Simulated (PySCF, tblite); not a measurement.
**C₃H₁₂AsNSi: geometry, infrared bands and NMR shifts**

Wanted: the infrared bands and NMR shifts of C₃H₁₂AsNSi (`CN(C)[SiH2]C[AsH2]`), by calculation.

The runs use tblite 0.8.0 and PySCF 2.14.0, with density-fitted response routines of our own; the level of theory stands in each step. All values are computed, except where a source is named. Atoms are numbered from 0 throughout.

## (1) The starting structure

18 atoms, charge 0, multiplicity 1; geometry from: force field or distance geometry start.

Bonds of the start (Å): C0–N1 1.45, N1–C2 1.44, N1–Si3 1.80, Si3–C4 1.84, C4–As5 1.95, C0–H6 1.12, C0–H7 1.11, C0–H8 1.09, C2–H9 1.12, C2–H10 1.11, C2–H11 1.12, Si3–H12 1.48, Si3–H13 1.46, C4–H14 1.12, C4–H15 1.10, As5–H16 1.58, As5–H17 1.56.

## (2) Geometry optimisation with GFN2-xTB

What the job is given:

```
{"job": {"kind": "relax", "xc": "GFN2-xTB", "basis": "xTB"}, "charge": 0, "multiplicity": 1}
C     -1.462800     0.886500     0.227200
N     -1.242900    -0.539300     0.394200
C     -2.090900    -1.202600    -0.557900
Si     0.495700    -0.910500     0.098000
C      1.303900     0.710900    -0.213100
As     3.181400     0.581900    -0.733900
H     -2.561700     1.032100     0.387900
H     -0.868300     1.439700     0.988000
H     -1.239600     1.233100    -0.783800
H     -3.115000    -1.214800    -0.101000
H     -1.752600    -2.233100    -0.782800
H     -2.161300    -0.645800    -1.524100
H      1.144200    -1.509300     1.281900
H      0.545700    -1.846900    -1.021300
H      1.247600     1.312600     0.730300
H      0.780500     1.307300    -0.973300
H      3.805300     2.032000    -0.640900
H      3.982100    -0.427600     0.154000
```

The run is started by

```sh
$ OMP_NUM_THREADS=1 python probes_run.py task.json out
```

This one command runs all jobs of the session in turn.

Log:

```text
step      E/eV     max force
  0    -530.77196    3.074
  1    -531.13814    2.314
  2    -531.42542    1.138
  3    -531.59886    1.109
  4    -531.72487    0.919
  5    -531.82938    1.006
  6    -531.90959    0.900
  7    -531.94873    0.644
  8    -531.97914    0.439
  9    -532.00618    0.455
 10    -532.03553    0.424
 11    -532.05844    0.488
 12    -532.07485    0.384
 13    -532.09145    0.459
 14    -532.10972    0.533
 15    -532.12467    0.350
 16    -532.13383    0.232
 17    -532.14011    0.233
 18    -532.14697    0.306
 19    -532.15547    0.333
 20    -532.16376    0.228
 21    -532.17006    0.190
 22    -532.17543    0.226
 23    -532.18120    0.279
 24    -532.18603    0.208
 25    -532.18923    0.135
 26    -532.19163    0.127
 27    -532.19435    0.167
 28    -532.19799    0.204
 29    -532.20171    0.145
 30    -532.20416    0.093
 31    -532.20571    0.093
 32    -532.20731    0.140
 33    -532.20916    0.143
 34    -532.21136    0.102
 35    -532.21379    0.142
 36    -532.21645    0.120
 37    -532.21907    0.139
 38    -532.22097    0.099
 39    -532.22267    0.098
 40    -532.22469    0.105
 41    -532.22741    0.168
 42    -532.23113    0.185
 43    -532.23506    0.179
 44    -532.23919    0.156
 45    -532.24323    0.207
 46    -532.24858    0.222
 47    -532.25288    0.161
 48    -532.25756    0.141
 49    -532.26071    0.170
 50    -532.26475    0.180
 51    -532.26815    0.136
 52    -532.27178    0.144
 53    -532.27452    0.141
 54    -532.27835    0.180
 55    -532.27881    0.267
 56    -532.28349    0.108
 57    -532.28509    0.091
 58    -532.28813    0.136
 59    -532.29036    0.140
 60    -532.29343    0.154
 61    -532.29603    0.145
 62    -532.29820    0.102
 63    -532.29952    0.102
 64    -532.30070    0.085
 65    -532.30175    0.088
 66    -532.30307    0.099
 67    -532.30459    0.109
 68    -532.30665    0.126
 69    -532.30857    0.096
 70    -532.31033    0.111
 71    -532.31198    0.091
 72    -532.31374    0.094
 73    -532.31523    0.091
 74    -532.31619    0.075
 75    -532.31692    0.065
 76    -532.31774    0.060
 77    -532.31862    0.071
 78    -532.31936    0.063
 79    -532.31989    0.044
 80    -532.32026    0.039
 81    -532.32055    0.037
 82    -532.32073    0.027
 83    -532.32085    0.021
 84    -532.32095    0.020
 85    -532.32103    0.019
 86    -532.32111    0.025
 87    -532.32118    0.023
 88    -532.32126    0.021
 89    -532.32136    0.022
 90    -532.32146    0.022
 91    -532.32156    0.021
 92    -532.32164    0.023
 93    -532.32170    0.018
 94    -532.32175    0.019
 95    -532.32181    0.022
 96    -532.32189    0.029
 97    -532.32201    0.037
 98    -532.32214    0.031
 99    -532.32226    0.035
100    -532.32236    0.035
101    -532.32248    0.031
102    -532.32266    0.040
103    -532.32290    0.043
104    -532.32314    0.032
105    -532.32329    0.031
106    -532.32340    0.029
107    -532.32352    0.030
108    -532.32368    0.036
109    -532.32388    0.035
110    -532.32408    0.033
111    -532.32425    0.034
112    -532.32437    0.030
113    -532.32447    0.023
114    -532.32453    0.014
115    -532.32455    0.009
```

Relaxation path: (not every step is listed)

```tsv
step	energy from step 0 (eV)	largest force (eV/Å)
0	0.0000	3.0741
1	-0.3662	2.3143
2	-0.6535	1.1377
3	-0.8269	1.1092
4	-0.9529	0.9193
5	-1.0574	1.0064
6	-1.1376	0.9003
7	-1.1768	0.6436
8	-1.2072	0.4390
18	-1.3750	0.3055
28	-1.4260	0.2040
38	-1.4490	0.0991
48	-1.4856	0.1407
58	-1.5162	0.1355
68	-1.5347	0.1257
78	-1.5474	0.0628
88	-1.5493	0.0209
98	-1.5502	0.0314
108	-1.5517	0.0361
110	-1.5521	0.0328
111	-1.5523	0.0336
112	-1.5524	0.0301
113	-1.5525	0.0231
114	-1.5526	0.0142
115	-1.5526	0.0088
```

Distances of close pairs at the start and the end, largest changes first:

```tsv
bond	before (Å)	after (Å)	change (Å)
N1–Si3	1.802	1.719	-0.083
As5–H16	1.581	1.515	-0.067
As5–H17	1.565	1.503	-0.062
Si3–C4	1.838	1.896	+0.058
C4–H14	1.120	1.090	-0.031
C0–H7	1.113	1.086	-0.026
C2–H9	1.121	1.097	-0.025
C2–H11	1.117	1.093	-0.024
```

The final coordinates are the input of the step that follows.

## (3) Vibrational analysis with GFN2-xTB

What the job is given:

```
{"job": {"kind": "ir", "xc": "GFN2-xTB", "basis": "xTB"}, "charge": 0, "multiplicity": 1}
C     -1.706688     0.953644     0.146972
N     -1.132095    -0.255380    -0.388998
C     -2.121254    -1.282569    -0.580267
Si     0.507072    -0.708352    -0.136311
C      1.589208     0.840156    -0.296058
As     3.439252     0.294805    -0.712727
H     -2.193292     0.776168     1.114056
H     -0.934545     1.705945     0.280644
H     -2.460291     1.342242    -0.544994
H     -2.556541    -1.610612     0.371402
H     -1.664083    -2.141630    -1.061813
H     -2.929309    -0.908331    -1.214190
H      0.809865    -1.344127     1.168073
H      0.792628    -1.679009    -1.203738
H      1.572439     1.433238     0.618002
H      1.232221     1.473979    -1.110247
H      4.089249     1.526449    -0.117124
H      3.657407    -0.410297     0.596623
```

Log:

```text
mode    cm-1     km/mol
  1      41.9      0.06
  2      67.5      0.10
  3      98.6      0.21
  4     139.2      0.42
  5     152.5      1.06
  6     166.6      3.47
  7     201.5      0.13
  8     271.5      4.63
  9     296.8      4.94
 10     390.8      0.95
 11     478.3     59.07
 12     575.1     61.05
 13     598.5     35.96
 14     642.6      5.37
 15     680.1     17.87
 16     697.7     35.01
 17     767.4    342.14
 18     794.8    105.46
 19     805.3    208.38
 20     826.2    155.41
 21    1018.0     38.74
 22    1020.5    134.40
 23    1039.3    122.20
 24    1055.4      1.89
 25    1089.2      0.58
 26    1104.0     48.37
 27    1128.3      4.27
 28    1209.5     43.70
 29    1307.5     80.90
 30    1416.1      0.23
 31    1426.5      0.75
 32    1436.7      5.95
 33    1480.8      0.94
 34    1490.1      4.70
 35    1501.5      6.80
 36    1511.1      1.69
 37    1842.5    899.27
 38    1919.0    668.06
 39    2094.6    426.22
 40    2197.6    263.45
 41    2891.8     47.75
 42    2894.0     92.24
 43    2943.3     47.87
 44    2945.3     51.64
 45    2956.0     77.24
 46    2961.5     26.29
 47    3042.1     27.13
 48    3046.1     35.31
```

Which atoms move in the most intense modes:

```tsv
cm⁻¹	km/mol	atoms
767	342.1	H13 28 %, H12 22 %, H16 20 %, Si3 17 %
805	208.4	H13 31 %, H12 22 %, H17 19 %
826	155.4	H16 26 %, C4 26 %, Si3 18 %, H14 13 %
1020	134.4	H17 37 %, H16 34 %, H14 18 %
1842	899.3	H16 98 %
1919	668.1	H17 98 %
2095	426.2	H12 94 %
2198	263.4	H13 95 %
```

## (4) Nuclear shieldings: PBE0/pcSseg-1

Settings changed since step 3:

```diff
@@ -1,2 +1,2 @@
-{"job": {"kind": "ir", "xc": "GFN2-xTB", "basis": "xTB"}, "charge": 0, "multiplicity": 1}
+{"job": {"kind": "nmr", "xc": "PBE0", "basis": "pcSseg-1"}, "charge": 0, "multiplicity": 1}
 C     -1.706688     0.953644     0.146972
```

With the program's defaults for keys left out, this is: GIAO PBE0/pcSseg-1 NMR shielding, non-relativistic, gas phase.

Log:

```text
coarse grid: 64072 points
cycle   1  E = -2700.7257424424  dE = -4.799e-01  |g| = 7.796e-01  |ddm| = 3.735e+00
cycle   2  E = -2700.6983447129  dE =  2.740e-02  |g| = 7.118e-01  |ddm| = 9.909e-01
cycle   3  E = -2700.7733650149  dE = -7.502e-02  |g| = 1.748e-01  |ddm| = 7.617e-01
cycle   4  E = -2700.7803211183  dE = -6.956e-03  |g| = 4.254e-02  |ddm| = 1.998e-01
cycle   5  E = -2700.7805904230  dE = -2.693e-04  |g| = 8.224e-03  |ddm| = 3.464e-02
cycle   6  E = -2700.7806041529  dE = -1.373e-05  |g| = 2.384e-03  |ddm| = 9.695e-03
cycle   7  E = -2700.7806055154  dE = -1.363e-06  |g| = 7.918e-04  |ddm| = 2.761e-03
final grid: 134080 points
cycle   8  E = -2700.7806378037  dE =  7.084e-08  |g| = 1.093e-03  |ddm| = 2.271e-03
cycle   9  E = -2700.7806374722  dE =  3.315e-07  |g| = 1.605e-03  |ddm| = 2.533e-03
cycle  10  E = -2700.7806380959  dE = -6.237e-07  |g| = 1.056e-04  |ddm| = 1.489e-03
cycle  11  E = -2700.7806380981  dE = -2.210e-09  |g| = 1.153e-05  |ddm| = 9.364e-05
cycle  12  E = -2700.7806380981  dE = -1.546e-11  |g| = 3.710e-06  |ddm| = 1.513e-05
converged SCF energy = -2700.7806380981

GIAO shielding tensors (ppm)
atom      isotropic    diamagn.    paramagn.     s11        s22        s33       span
  0 C      147.101     246.609     -99.508    124.301    132.632    184.369     60.069
  1 N      248.775     328.133     -79.357    222.264    250.051    274.011     51.746
  2 C      145.162     243.552     -98.390    121.456    127.531    186.500     65.043
  3 Si     373.666     882.757    -509.092    313.358    356.181    451.459    138.101
  4 C      191.478     257.115     -65.637    177.751    193.506    203.178     25.426
  5 As    1761.121    2872.327   -1111.206   1613.872   1723.142   1946.349    332.477
  6 H       29.456      30.547      -1.092     25.337     26.728     36.302     10.966
  7 H       28.952      32.540      -3.588     22.972     30.502     33.382     10.410
  8 H       29.273      30.150      -0.877     25.115     26.464     36.240     11.126
  9 H       29.257      28.767       0.490     24.619     26.909     36.245     11.627
 10 H       28.830      29.569      -0.738     24.077     27.407     35.006     10.929
 11 H       29.189      28.535       0.654     24.729     26.477     36.363     11.634
 12 H       26.934      31.476      -4.542     22.601     26.579     31.622      9.022
 13 H       27.149      31.507      -4.358     22.807     27.836     30.804      7.998
 14 H       30.117      33.742      -3.626     22.413     30.255     37.682     15.269
 15 H       31.328      33.082      -1.754     24.588     30.609     38.787     14.199
 16 H       28.308      27.686       0.623     20.516     24.049     40.361     19.845
 17 H       28.800      28.460       0.340     21.119     25.566     39.714     18.594
```

Run time: 48 s. Hardware: 1 thread of Intel Xeon at 2.70GHz, shared host; peak memory 1 GiB.

The references, computed at this level on geometries of the same kind, shield at (ppm): ¹H TMS 31.72, ¹³C TMS 186.9, ²⁹Si TMS 349.2, ¹⁵N NH3 267.7, ⁷⁵As AsH3 1989. Their shielding less the atom's gives the shift. The references are single molecules in the gas phase, so shifts against H2O, NH3, PH3, H3PO4 or CFCl3 are not on the usual liquid scales and can be off by tens of ppm. Shifts against hydride references such as AlH4− lie on their own scale. Atoms listed in one row are averaged.

```tsv
atoms	environment	σ (ppm)	δ (ppm)
C0, C2	methyl carbon bonded to N	146.1	40.8
C4	sp3 CH2 bonded to As and Si	191.5	-4.6
H12, H13	hydrogen on a silicon bonded to C, N	27.04	4.68
H16, H17	hydrogen on an arsenic bonded to C	28.55	3.16
H6, H7, H8, H9, H10, H11	hydrogen on a methyl carbon bonded to N	29.16	2.56
H14, H15	hydrogen on an sp3 CH2 bonded to As and Si	30.72	0.99
N1	nitrogen bonded to 2 C, Si	248.8	19.0
Si3	silicon bonded to C, N, 2 H	373.7	-24.5
As5	arsenic bonded to C, 2 H	1761	228
```

The run also stored atomic charges by several schemes (e):

```tsv
atoms	Mulliken	IAO	Hirshfeld	ESP fit
C0, C2	-0.07	-0.30	-0.07	-0.37
N1	-0.78	-0.50	-0.18	-0.24
Si3	0.80	0.88	0.35	0.59
C4	-0.71	-0.73	-0.21	-0.41
As5	-0.02	0.23	0.13	-0.16
```

Mayer bond orders: C0–N1 0.96, N1–C2 0.97, N1–Si3 0.98, Si3–C4 0.87, C4–As5 1.02.

## (5) Outcome

```
                                                               quantity                       value
                              strongest single infrared mode (GFN2-xTB)       1842 cm⁻¹, 899 km/mol
                                           zero-point energy (GFN2-xTB)               86.7 kcal/mol
¹³C shifts against TMS (PBE0/pcSseg-1, means over atoms taken as alike)              40.8, -4.6 ppm
 ¹H shifts against TMS (PBE0/pcSseg-1, means over atoms taken as alike)  4.68, 3.16, 2.56, 0.99 ppm
                                 ¹⁵N shifts against NH3 (PBE0/pcSseg-1)                    19.0 ppm
                                ²⁹Si shifts against TMS (PBE0/pcSseg-1)                   -24.5 ppm
                               ⁷⁵As shifts against AsH3 (PBE0/pcSseg-1)                     228 ppm
```

What this shows: The optimisation took 115 steps and gained 1.553 eV; among the close pairs (by a distance rule), N1–Si3 changed most, from 1.802 to 1.719 Å. No mode is imaginary among the 48: a minimum at this level. The strongest single mode, at 1842 cm⁻¹, moves mainly H16. GFN2-xTB is a fitted tight-binding method: band positions and strengths are rough. Its intensities can rank the bands wrongly. At PBE0/pcSseg-1: The widest tensor belongs to As5: span 332 ppm, with a paramagnetic part of -1111 ppm. Spin-orbit coupling is left out, which matters for shieldings and couplings at and beside the heavy atoms.
